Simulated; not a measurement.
# Li2ZrN3: what a guessed cell relaxes into, part 3 of 3

The task: take a trial cell of Li2ZrN3 to zero force and stress.

DFT PBE, scalar-relativistic, plane waves, PAW. The steps go on from the part before.

## (6) Changed: xc_grid 4, occupations.method tetrahedron_uncorrected, width left out

The input, input.yaml:

```yaml
crystal:
  lattice:
    - [6.0058764488, 0.0, 0.0]
    - [0.0, 6.0058764488, 0.0]
    - [0.0, 0.0, 5.2923306047]
  atoms:
    - { symbol: Li, position: [0.0, 0.5, 0.0] }
    - { symbol: Li, position: [0.5, 0.0, 0.0] }
    - { symbol: Zr, position: [0.0, 0.0, 0.0], spin: 0.27 }
    - { symbol: "N", position: [0.0, 0.0, 0.3865793759] }
    - { symbol: "N", position: [0.0, 0.0, 0.6134206241] }
    - { symbol: "N", position: [0.5, 0.5, 0.5], spin: 2.78 }
basis:
  ecutwfc: 420
  xc_grid: 4
kpoints:
  mp_grid: { grid: [6, 6, 8] }
hamiltonian:
  xc: pbe
scf:
  occupations: { method: tetrahedron_uncorrected }
output:
  forces: true
  eigenvalues: true
  stress: true
magnetization:
  spin_polarized: true
```

Command:

```sh
$ dft run input.yaml --threads 1 --pin off --max-ram 2560MiB --backend cpu --events-out ev --progress --plain --runs-dir out
```

Log:

```text
Warning: RAYON_NUM_THREADS=1 ignored (pool sized by the plan → 1); use --threads N
Engine: dft, x86_64-unknown-linux-gnu
Pseudopotentials: kind: paw
Pseudopotential: Li, paw, valence charge 3, recommended cutoff 420 eV (normal), Li.paw
Pseudopotential: Zr, paw, valence charge 12, recommended cutoff 420 eV (normal), Zr.paw
Pseudopotential: N, paw, valence charge 5, recommended cutoff 420 eV (normal), N.paw
Functional definition: PBE
  parameter kappa = 0.804
  parameter beta = 0.06672455060314922
  exchange = pbe_x(kappa = kappa, mu = beta*pi^2/3)
  correlation = pbe_c(beta = beta)
Crystal: 6 atoms, lattice volume = 190.897 Å³
Basis set: ecut = 420 eV, 3741 PW (Γ), exchange–correlation on 180×180×144 points (64 copies of the dense FFT grid, shifted against one another)
Bands: 25, of which v1, the nominal top of the filled ones, is band 17 counted from 1 (16 counted from 0)
Symmetry: 16 space group operations
Space group: P4/mmm (ITA 123), of the structure as read, at distance tolerance 5.8e-5 Å
Magnetic group: BNS 123.339 (UNI 999), of the structure as read, at distance tolerance 5.8e-5 Å
k-points: 50 of 288
Non-local potential: Li, projectors of the file, l = 0: 3, l = 1: 2, l = 2: 1
Non-local potential: Zr, projectors of the file, l = 0: 3, l = 1: 2, l = 2: 2, l = 3: 2
Non-local potential: N, projectors of the file, l = 0: 2, l = 1: 2, l = 2: 1
PAW form: soft (Blöchl's): semilocal exchange-correlation on the pseudo side does not see the compensation charge
PAW one-centre angular grid: Li, 110 points (default); XC on 64 Gauss nodes
PAW one-centre angular grid: Zr, 590 points (default); XC on 64 Gauss nodes
PAW one-centre angular grid: N, 110 points (default); XC on 64 Gauss nodes
Starting moments: Σ|m| = 3.05 μB on 2 of 6 sites
Initial wavefunctions: pseudopotential atomic-orbital guess
Functional: x = pbe(κ = 0.804, μ = 0.2195149727645171), c = pbe(β = 0.06672455060314922)
SCF iter   1: F=—  HF=-5747.362171 eV  |F-HF|=—  |Δ(HF+E_count)|=         —  Δρ=1.20e-1 (↑1.20e-1 ↓6.20e-2)  dr2=1.62e2  dr2_m=4.13e0  M=0.167 μB ∫|m|=0.200 μB  β_m=0.30  ethr=3.10e-3  ⟨swp⟩=6.1  Hψ=11123  notcnv=0
preconditioner: auto → Kerker (q_TF=auto, 2.036 Å⁻¹)  [metal: no gap  n_scr=26 (ndim 8)  ℏωp=11.7 eV  f_vac=0.021]
spin=Collinear: Kerker preconditioning applied to the charge; magnetization (m = ρ↑ − ρ↓) channel mixes plain (no charge-response kernel on spin).
SCF iter   2: F=—  HF=-5742.325453 eV  |F-HF|=—  |Δ(HF+E_count)|=    5.04e0  Δρ=9.48e-2 (↑4.14e-2 ↓9.48e-2)  dr2=6.47e1  dr2_m=1.54e0  M=0.145 μB ∫|m|=0.525 μB  β_m=0.30  ethr=3.10e-3  ⟨swp⟩=3.0  Hψ=6257  notcnv=0  defer=343
SCF iter   3: F=—  HF=-5737.503445 eV  |F-HF|=—  |Δ(HF+E_count)|=    4.82e0  Δρ=2.90e-2 (↑2.36e-2 ↓2.90e-2)  dr2=2.58e0  dr2_m=8.56e-1  M=2.693 μB ∫|m|=2.760 μB  β_m=0.30  ethr=3.10e-3  ⟨swp⟩=2.6  Hψ=4919  notcnv=0  defer=332
SCF iter   4: F=—  HF=-5737.480892 eV  |F-HF|=—  |Δ(HF+E_count)|=   2.26e-2  Δρ=2.17e-2 (↑1.74e-2 ↓2.17e-2)  dr2=1.70e0  dr2_m=5.17e-1  M=2.790 μB ∫|m|=2.887 μB  β_m=0.30  ethr=3.10e-3  ⟨swp⟩=1.9  Hψ=3515  notcnv=0  defer=262
SCF iter   5: F=—  HF=-5737.325526 eV  |F-HF|=—  |Δ(HF+E_count)|=   1.55e-1  Δρ=1.07e-2 (↑1.07e-2 ↓1.05e-2)  dr2=1.66e-1  dr2_m=1.80e-1  M=2.584 μB ∫|m|=2.789 μB  β_m=0.30  ethr=3.10e-3  ⟨swp⟩=2.1  Hψ=4214  notcnv=0  defer=248
SCF iter   6: F=—  HF=-5737.373350 eV  |F-HF|=—  |Δ(HF+E_count)|=   4.78e-2  Δρ=9.73e-3 (↑8.00e-3 ↓9.73e-3)  dr2=1.62e-1  dr2_m=1.26e-1  M=2.775 μB ∫|m|=2.948 μB  β_m=1.00  ethr=5.04e-4  ⟨swp⟩=2.1  Hψ=3606  notcnv=0  defer=244
SCF iter   7: F=—  HF=-5737.458870 eV  |F-HF|=—  |Δ(HF+E_count)|=   8.55e-2  Δρ=5.83e-3 (↑5.83e-3 ↓5.40e-3)  dr2=1.95e-1  dr2_m=4.09e-2  M=3.360 μB ∫|m|=3.487 μB  β_m=1.00  ethr=4.89e-4  ⟨swp⟩=2.1  Hψ=3795  notcnv=0  defer=244
SCF iter   8: F=—  HF=-5737.532382 eV  |F-HF|=—  |Δ(HF+E_count)|=   7.35e-2  Δρ=3.86e-3 (↑3.86e-3 ↓3.62e-3)  dr2=4.34e-2  dr2_m=1.58e-2  M=3.581 μB ∫|m|=3.704 μB  β_m=0.30  ethr=4.89e-4  ⟨swp⟩=2.9  Hψ=4571  notcnv=0  defer=240
Mixer restart at iter 8: flushing history
spin-set hold released at iteration 8 (site moments contracting): the magnetisation degrees of freedom join the quasi-Newton model from the next iteration; the mixer history was flushed
SCF iter   9: F=—  HF=-5737.551725 eV  |F-HF|=—  |Δ(HF+E_count)|=   1.93e-2  Δρ=2.91e-3 (↑2.91e-3 ↓2.21e-3)  dr2=1.35e-2  dr2_m=8.88e-3  M=3.648 μB ∫|m|=3.761 μB  β_m=0.54  ethr=1.32e-4  ⟨swp⟩=2.1  Hψ=3264  notcnv=0  defer=244
SCF iter  10: F=—  HF=-5737.579829 eV  |F-HF|=—  |Δ(HF+E_count)|=   2.81e-2  Δρ=1.97e-3 (↑1.43e-3 ↓1.97e-3)  dr2=1.16e-2  dr2_m=3.06e-3  M=3.720 μB ∫|m|=3.830 μB  β_m=0.59  ethr=4.08e-5  ⟨swp⟩=2.5  Hψ=4356  notcnv=0  defer=244
SCF iter  11: F=—  HF=-5737.585692 eV  |F-HF|=—  |Δ(HF+E_count)|=   5.86e-3  Δρ=4.88e-4 (↑4.88e-4 ↓4.09e-4)  dr2=1.09e-3  dr2_m=2.25e-4  M=3.808 μB ∫|m|=3.911 μB  β_m=0.71  ethr=3.52e-5  ⟨swp⟩=2.3  Hψ=3846  notcnv=0  defer=244
SCF iter  12: F=—  HF=-5737.586595 eV  |F-HF|=—  |Δ(HF+E_count)|=   9.02e-4  Δρ=3.12e-4 (↑2.18e-4 ↓3.12e-4)  dr2=6.30e-4  dr2_m=7.46e-5  M=3.823 μB ∫|m|=3.925 μB  β_m=0.85  ethr=3.31e-6  ⟨swp⟩=2.6  Hψ=4210  notcnv=0  defer=243
SCF iter  13: F=—  HF=-5737.586900 eV  |F-HF|=—  |Δ(HF+E_count)|=   3.05e-4  Δρ=9.18e-5 (↑8.29e-5 ↓9.18e-5)  dr2=1.28e-4  dr2_m=5.74e-6  M=3.841 μB ∫|m|=3.940 μB  β_m=0.93  ethr=1.91e-6  ⟨swp⟩=2.6  Hψ=3581  notcnv=0  defer=243
SCF iter  14: F=—  HF=-5737.586972 eV  |F-HF|=—  |Δ(HF+E_count)|=   7.17e-5  Δρ=6.77e-5 (↑4.48e-5 ↓6.77e-5)  dr2=2.91e-5  dr2_m=2.64e-6  M=3.850 μB ∫|m|=3.948 μB  β_m=0.96  ethr=3.87e-7  ⟨swp⟩=2.6  Hψ=3735  notcnv=0  defer=243
SCF iter  15: F=—  HF=-5737.586871 eV  |F-HF|=—  |Δ(HF+E_count)|=   1.00e-4  Δρ=2.26e-5 (↑1.55e-5 ↓2.26e-5)  dr2=4.60e-6  dr2_m=3.02e-7  M=3.850 μB ∫|m|=3.947 μB  β_m=0.98  ethr=8.82e-8  ⟨swp⟩=2.9  Hψ=4054  notcnv=0  defer=243
SCF iter  16: F=—  HF=-5737.586874 eV  |F-HF|=—  |Δ(HF+E_count)|=   2.95e-6  Δρ=8.89e-6 (↑7.73e-6 ↓8.89e-6)  dr2=5.83e-7  dr2_m=6.50e-8  M=3.849 μB ∫|m|=3.946 μB  β_m=0.99  ethr=1.39e-8  ⟨swp⟩=2.5  Hψ=3649  notcnv=0  defer=243
SCF iter  17: F=—  HF=-5737.586874 eV  |F-HF|=—  |Δ(HF+E_count)|=   3.78e-7  Δρ=3.31e-6 (↑3.15e-6 ↓3.31e-6)  dr2=1.32e-7  dr2_m=5.35e-9  M=3.848 μB ∫|m|=3.946 μB  β_m=1.00  ethr=1.77e-9  ⟨swp⟩=2.8  Hψ=3729  notcnv=0  defer=243
iter 18 met the thresholds in force, and the SCF goes on: an eigenvalue changes by 110.48 meV, over its tolerance of 10.00 meV (output.eigenvalues, Limitations)
SCF iter  18: F=-5737.586874 eV  HF=-5737.586874 eV  |F-HF|=4.42e-10  |Δ(HF+E_count)|=   2.59e-8  Δρ=1.47e-6 (↑6.91e-7 ↓1.47e-6)  dr2=7.97e-9  dr2_m=1.05e-9  M=3.848 μB ∫|m|=3.946 μB  β_m=1.00  ethr=3.03e-10  ⟨swp⟩=7.8  Hψ=10008  notcnv=0
iter 19 met the thresholds in force, and the SCF goes on: an eigenvalue changes by 110.48 meV, over its tolerance of 10.00 meV (output.eigenvalues, Limitations)
SCF iter  19: F=-5737.586874 eV  HF=-5737.586874 eV  |F-HF|=1.09e-10  |Δ(HF+E_count)|=   3.39e-9  Δρ=3.69e-7 (↑3.27e-7 ↓3.69e-7)  dr2=1.12e-9  dr2_m=6.06e-11  M=3.848 μB ∫|m|=3.946 μB  β_m=1.00  ethr=2.42e-11  ⟨swp⟩=1.0  Hψ=7186  notcnv=0
SCF iter  20: F=-5737.586874 eV  HF=-5737.586874 eV  |F-HF|=4.64e-11  |Δ(HF+E_count)|=  7.10e-10  Δρ=1.15e-7 (↑1.15e-7 ↓1.15e-7)  dr2=1.19e-10  dr2_m=9.01e-12  M=3.848 μB ∫|m|=3.946 μB  ethr=3.38e-12  ⟨swp⟩=1.0  Hψ=6614  notcnv=0
SCF 1 converged in 20 iterations: F = -5737.586874 eV  dr2 = 1.19e-10
SCF converged after 20 iterations
an eigenvalue changed by more than its tolerance at an iteration that met the thresholds in force, so the SCF went on 2 times: the last check found none over its tolerance
Magnetization: 3.8483 μB (18.4241 up, 14.5759 down)
Absolute magnetization: 3.9475 μB (∫|ρ↑−ρ↓|, with the PAW one-centre terms)
Spin contamination: 0.1092 ħ² per cell (⟨S²⟩ above its minimum at these occupations)
Per-site moments (μB) at R_I (Å): [(0.08768659444699049, 1.238712017565), (0.08768659444699047, 1.238712017565), (0.2856820437954686, 0.8439361681663259), (0.02183382544890336, 0.49521403810609843), (0.021833825448903336, 0.49521403810609843), (2.54989909404073, 1.651022105250255)]
Free energy (F): -5737.586874 eV
Harris-Foulkes:  -5737.586874 eV  (|F-HF|=4.64e-11)
Internal energy: -5737.586450 eV  (E = F + TS)
E sigma→0 (E₀):  -5737.586874 eV
Entropy (-TS):   -0.000425 eV (-0.071 meV/atom)
Fermi energy:    0.998270 eV
--- Per-component energies (eV) ---
  E_band       = -554.101526
  E_kinetic    = 750.881395
  E_local      = -3054.105496  (includes V_loc(G=0)·N_el)
  E_nonlocal   = 156.420423
  E_hartree    = 1094.470404
  E_xc         = -353.080716
  E_vxc        = -433.449987  (∫ρ·V_xc dr)
  E_paw        = -3377.312316  (= ΣΔE_a)
  E_vpaw       = -162.789184  (= ΣTr[D̂ρ^β])
  E_aug_tail   = 0.000317  (compensation charges beyond the density's cutoff)
  E_ewald      = -954.860460
  E_smearing   = -0.000425  (= −TS)
  E_closure    = 0.000000  (closes the sum)
  Σ components = -5737.586874   (vs F -5737.586874, Δ=0.00e0)
--- Forces (eV/Å), atoms counted from 1 ---
  atom   1  Li     0.00000000    -0.00000000     0.00000000
  atom   2  Li     0.00000000     0.00000000     0.00000000
  atom   3  Zr    -0.00000000     0.00000000     0.00000000
  atom   4  N      0.00000000     0.00000000     0.00356424
  atom   5  N      0.00000000     0.00000000    -0.00356424
  atom   6  N      0.00000000     0.00000000     0.00000000
  max |Σ_I F_I| component: 2.11e-29 eV/Å
--- Stress (GPa, compression-positive) ---
        0.031122       0.000000       0.000000
        0.000000       0.031122       0.000000
        0.000000       0.000000       0.149737
  P = ⅓ Tr σ = 0.0707 GPa (0.707 kbar)
--- Band table (eV; the first three rows and the last of 100) ---
  k-point 0 ↑: bands = ["-47.8136", "-46.7484", "-46.7481", "-26.0616", "-26.0616", "-25.9575", "-20.4519", "-13.3867", "-8.3212", "-6.7275", "-4.9455", "-4.9455", "-2.0645", "-2.0645", "-1.6728", "-0.7337", "0.0561", "0.0561", "0.7065", "2.0801", "2.8676", "2.8676", "4.7793", "4.9793", "5.4454"]
  k-point 1 ↑: bands = ["-47.8135", "-46.7484", "-46.7481", "-26.0615", "-26.0615", "-25.9643", "-20.4231", "-13.3862", "-8.7707", "-6.2053", "-4.9859", "-4.9859", "-2.0614", "-2.0614", "-1.7161", "-0.6625", "0.2214", "0.2214", "0.7218", "2.0869", "2.8824", "2.8824", "4.2178", "5.2980", "5.2998"]
  k-point 2 ↑: bands = ["-47.8135", "-46.7484", "-46.7481", "-26.0613", "-26.0613", "-25.9807", "-20.3529", "-13.3851", "-9.4416", "-5.3486", "-5.0784", "-5.0784", "-2.0539", "-2.0539", "-1.8059", "-0.4988", "0.6578", "0.6578", "0.7601", "2.1035", "2.9366", "2.9366", "3.5822", "5.0142", "5.2974"]
  k-point 49 ↓: bands = ["-47.4648", "-46.7029", "-46.7029", "-25.8041", "-25.5423", "-25.5423", "-20.1938", "-9.9657", "-9.5526", "-5.1029", "-5.1029", "-4.3152", "0.3854", "0.7031", "1.3193", "1.3193", "1.4339", "1.4339", "2.0424", "2.1255", "3.4147", "3.4147", "3.6852", "3.6852", "5.1642"]
```

Wall time 1.8 min (1 thread of Intel Xeon at 2.50GHz (Skylake/Cascade Lake), shared host); peak memory 0.85 GiB.

| run | ending | energy change | pressure (GPa) | gap (eV) | abs. moment (μB) | force (eV/Å) | cycles | time |
| --- | --- | --- | --- | --- | --- | --- | --- | --- |
| step 5 | converged | 0 | 0.0 | 0.00 | 3.81 | 0.00 | - | 9.7 min |
| variant | converged | +5.8 meV/atom (σ→0) | 0.1 | 0.00 | 3.95 | 0.00 | 20 | 1.8 min |

Changing the numerical grids and smearing moves the energy by +5.8 meV/atom (σ→0 values), and the absolute moment goes from 3.81 to 3.95 μB.

## (7) Outcome

What follows sums up all 3 parts. Changes of volume or cell count from the first structure of part 1.

| quantity | value |
| --- | --- |
| symmetry at the end (tolerance 0.05 Å) | space group P4/mmm (No. 123) |
| conventional cell | a = 6.006 Å, b = 6.006 Å, c = 5.292 Å, α = 90.00°, β = 90.00°, γ = 90.00° |
| volume | 31.82 Å³/atom |
| energy over the elements (uncorrected; H, N, O, F and Cl as molecules) | +1.27 eV/atom |
| gap on the mesh | none (metal) |
| total moment | 3.70 μB/cell |

In words: The space group P4/mmm (No. 123) is kept, and the volume per atom grows by 174.5 % from the first guess. The formation energy is positive, so the separate elements lie lower. No finished test with a distortion of lower symmetry is shown, so the end may be a saddle point. An odd count of electrons in a cell without spin polarisation forces a partly filled band, so those cells are metals by count; spin or a larger cell could change that. Where forces pass 15 eV/Å atoms stand far too close, the PAW spheres overlap strongly and those numbers are rough. Other magnetic orders were not searched.
